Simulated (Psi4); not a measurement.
# PBE0/6-311+G(d,p) run of AlF3 (SMILES F[Al](F)F)

What is the vertical singlet–triplet gap of AlF3 at PBE0/6-311+G**? 

The calculation is run with Psi4 1.11.

### 1 The system as given

AlF3 has 4 atoms, charge 0, and is taken as a singlet. As SMILES, `F[Al](F)F`. The shape is that of a PBE0-D4/def2-TZVP optimisation.

Bond lengths: F1–Al2 1.629 Å, Al2–F3 1.629 Å, Al2–F4 1.629 Å. Angles: F1–Al2–F3 120.0°, F1–Al2–F4 120.0°, F3–Al2–F4 120.0°.

### 2 The energy at PBE0/6-311+G(d,p)

Input file job.py:

```python
import psi4

psi4.set_memory('2200 MB')
psi4.set_num_threads(1)
psi4.set_output_file('alf3.out', False)

mol = psi4.geometry("""
0 1
F      0.859410    -0.722590     1.180170
Al     0.000000    -0.000010     0.000000
F     -1.440740    -0.612530    -0.450110
F      0.581330     1.335130    -0.730040
units angstrom
symmetry c1
no_reorient
no_com
""")

psi4.set_options({
    'basis': '6-311+G**',
    'reference': 'rks',
    'puream': True,
    'e_convergence': 1e-09,
    'd_convergence': 1e-08,
    'scf_type': 'pk',
    'dft_radial_points': 99,
    'dft_spherical_points': 590,
})

e, wfn = psi4.energy('PBE0', molecule=mol, return_wfn=True)
psi4.oeprop(wfn, 'QUADRUPOLE', 'DIPOLE', 'LOWDIN_CHARGES')
print(f'total energy {e:.8f} hartree = {e * 27.211386:.5f} eV')
```

Command:

```sh
python job.py
```

alf3.out:

```text
[...]
  Running in c1 symmetry.
[...]
  Nuclear repulsion =  159.600526153884999
[...]
  Multiplicity = 1
[...]
  Nalpha       = 20
  Nbeta        = 20
[...]
    Number of basis functions: 96
[...]
   @RKS iter   1:  -541.66178109466989   -6.89631e-01   8.78530e-03 ADIIS/DIIS
[...]
   @RKS iter  10:  -541.87328609796521   -7.95808e-13   7.79203e-10 DIIS
[...]
    Orbital Energies [Eh]
    ---------------------
    Doubly Occupied:
       1A    -56.230806     2A    -24.766111     3A    -24.766111
       4A    -24.766105     5A     -4.262785     6A     -2.796986
       7A     -2.792108     8A     -2.792108     9A     -1.224982
      10A     -1.212696    11A     -1.212695    12A     -0.538769
      13A     -0.496794    14A     -0.496793    15A     -0.474851
      16A     -0.463238    17A     -0.463237    18A     -0.455354
      19A     -0.455354    20A     -0.436629
[...]
  @RKS Final Energy:  -541.87328609796521
   => Energetics <=
    Nuclear Repulsion Energy =            159.6005261538849993
    One-Electron Energy =               -1073.9138794779196360
    Two-Electron Energy =                 410.1754983256293485
    DFT Exchange-Correlation Energy =     -37.7354310995598681
    Empirical Dispersion Energy =           0.0000000000000000
    VV10 Nonlocal Energy =                  0.0000000000000000
    Total Energy =                       -541.8732860979652060
[...]
 Multipole Moments:
 ------------------------------------------------------------------------------------
     Multipole            Electronic (a.u.)      Nuclear  (a.u.)        Total (a.u.)
 ------------------------------------------------------------------------------------
 L = 1.  Multiply by 2.5417464519 to convert [e a0] to [Debye]
 Dipole X            :         -0.0000001            0.0000000           -0.0000001
 Dipole Y            :          0.0000326           -0.0000756           -0.0000430
 Dipole Z            :         -0.0003618            0.0003402           -0.0000217
 Magnitude           :                                                    0.0000481
 L = 2.  Multiply by 1.3450342976 to convert [e a0^2] to [Debye ang]
 Quadrupole XX       :       -123.0216889          101.3123833          -21.7093056
 Quadrupole XY       :        -35.3127742           33.3495270           -1.9632472
[...]
```

Standard output:

```text
total energy -541.87328610 hartree = -14745.12315 eV
```

Wall time 20 s (1 thread of Intel Xeon at 2.50GHz (Skylake/Cascade Lake), shared host); peak memory 0.82 GiB.

### 3 The triplet: energy and gradient at UPBE0/6-311+G(d,p)

Input file job.inp:

```
memory 2.2 GB

molecule system {
  0 3
  F
  Al 1 r2
  F 2 r3 1 a3
  F 2 r4 1 a4 3 d4

  r2 = 1.628959
  r3 = 1.62896
  a3 = 120.00107
  r4 = 1.628957
  a4 = 119.99909
  d4 = 179.99852
  symmetry c1
}

set basis 6-311+G**
set reference uks
set puream true
set e_convergence 1e-09
set d_convergence 1e-08
set scf_type pk
set dft_radial_points 99
set dft_spherical_points 590
set maxiter 100

e_tot, wfn = gradient("pbe0", return_wfn=True)
print_variables()
```

Command:

```sh
psi4 -n 1 job.inp job.out
```

job.out:

```text
[...]
  Running in c1 symmetry.
[...]
  Nuclear repulsion =  159.600555430135813
[...]
  Multiplicity = 3
[...]
  Nalpha       = 21
  Nbeta        = 19
[...]
    Number of basis functions: 96
[...]
   @UKS iter   1:  -541.48252076380948   -5.10325e-01   5.82571e-03 DIIS/ADIIS
[...]
   @UKS iter  13:  -541.57471807725358   -6.82121e-13   9.21745e-09 DIIS
[...]
   @S^2 Observed:                2.008428411E+00
[...]
    Orbital Energies [Eh]
    ---------------------
    Alpha Occupied:
       1A    -56.217300     2A    -24.849459     3A    -24.849458
       4A    -24.849454     5A     -4.251244     6A     -2.781820
       7A     -2.781819     8A     -2.779809     9A     -1.300976
      10A     -1.290434    11A     -1.290433    12A     -0.599081
      13A     -0.570162    14A     -0.570161    15A     -0.550083
      16A     -0.550082    17A     -0.537126    18A     -0.532935
      19A     -0.515987    20A     -0.515987    21A     -0.157722
    Alpha Virtual:
      22A     -0.055045    23A      0.010816    24A      0.010817
      25A      0.036940    26A      0.041126    27A      0.097109
[...]
  @UKS Final Energy:  -541.57471807725358
   => Energetics <=
    Nuclear Repulsion Energy =            159.6005554301358131
    One-Electron Energy =               -1072.0859261076952862
    Two-Electron Energy =                 408.5163704272011387
    DFT Exchange-Correlation Energy =     -37.6057178268953152
    Empirical Dispersion Energy =           0.0000000000000000
    VV10 Nonlocal Energy =                  0.0000000000000000
    Total Energy =                       -541.5747180772535785
[...]
 Multipole Moments:
 ------------------------------------------------------------------------------------
     Multipole            Electronic (a.u.)      Nuclear  (a.u.)        Total (a.u.)
 ------------------------------------------------------------------------------------
 L = 1.  Multiply by 2.5417464519 to convert [e a0] to [Debye]
 Dipole X            :          0.0000723           -0.0000034            0.0000689
 Dipole Y            :          0.0000072           -0.0000024            0.0000048
 Dipole Z            :         -0.0000009           -0.0000003           -0.0000012
 Magnitude           :                                                    0.0000690
[...]
  -Total Gradient:
     Atom            X                  Y                   Z
    ------   -----------------  -----------------  -----------------
       1       -0.000001493253    -0.000048063881     0.067873249410
       2        0.000006006622     0.000003146482     0.000000185106
       3       -0.000001499438     0.058813957361    -0.033935268216
       4       -0.000003004203    -0.058742274906    -0.033935759266
[...]
```

Run time: 45 s. Hardware: 1 thread of Intel Xeon at 2.50GHz (Skylake/Cascade Lake), shared host; peak memory 0.82 GiB.

### 4 Results

At PBE0/6-311+G**:

| quantity | value |
| --- | --- |
| singlet: total energy | -541.87329 Eh |
| singlet: dipole moment | 0.00 D |
| singlet: HOMO energy | -11.88 eV |
| singlet: LUMO energy | -1.79 eV |
| singlet: HOMO–LUMO gap | 10.09 eV |
| triplet: total energy | -541.57472 Eh |
| triplet: dipole moment | 0.00 D |
| triplet: HOMO energy (highest over α and β) | -4.29 eV |
| triplet: ⟨S²⟩ | 2.008 |
| triplet: largest force on an atom | 3.492 eV/Å |
| vertical energy of the triplet above the singlet | 8.124 eV |

At this shape the triplet lies 8.12 eV (784 kJ/mol) above the singlet.
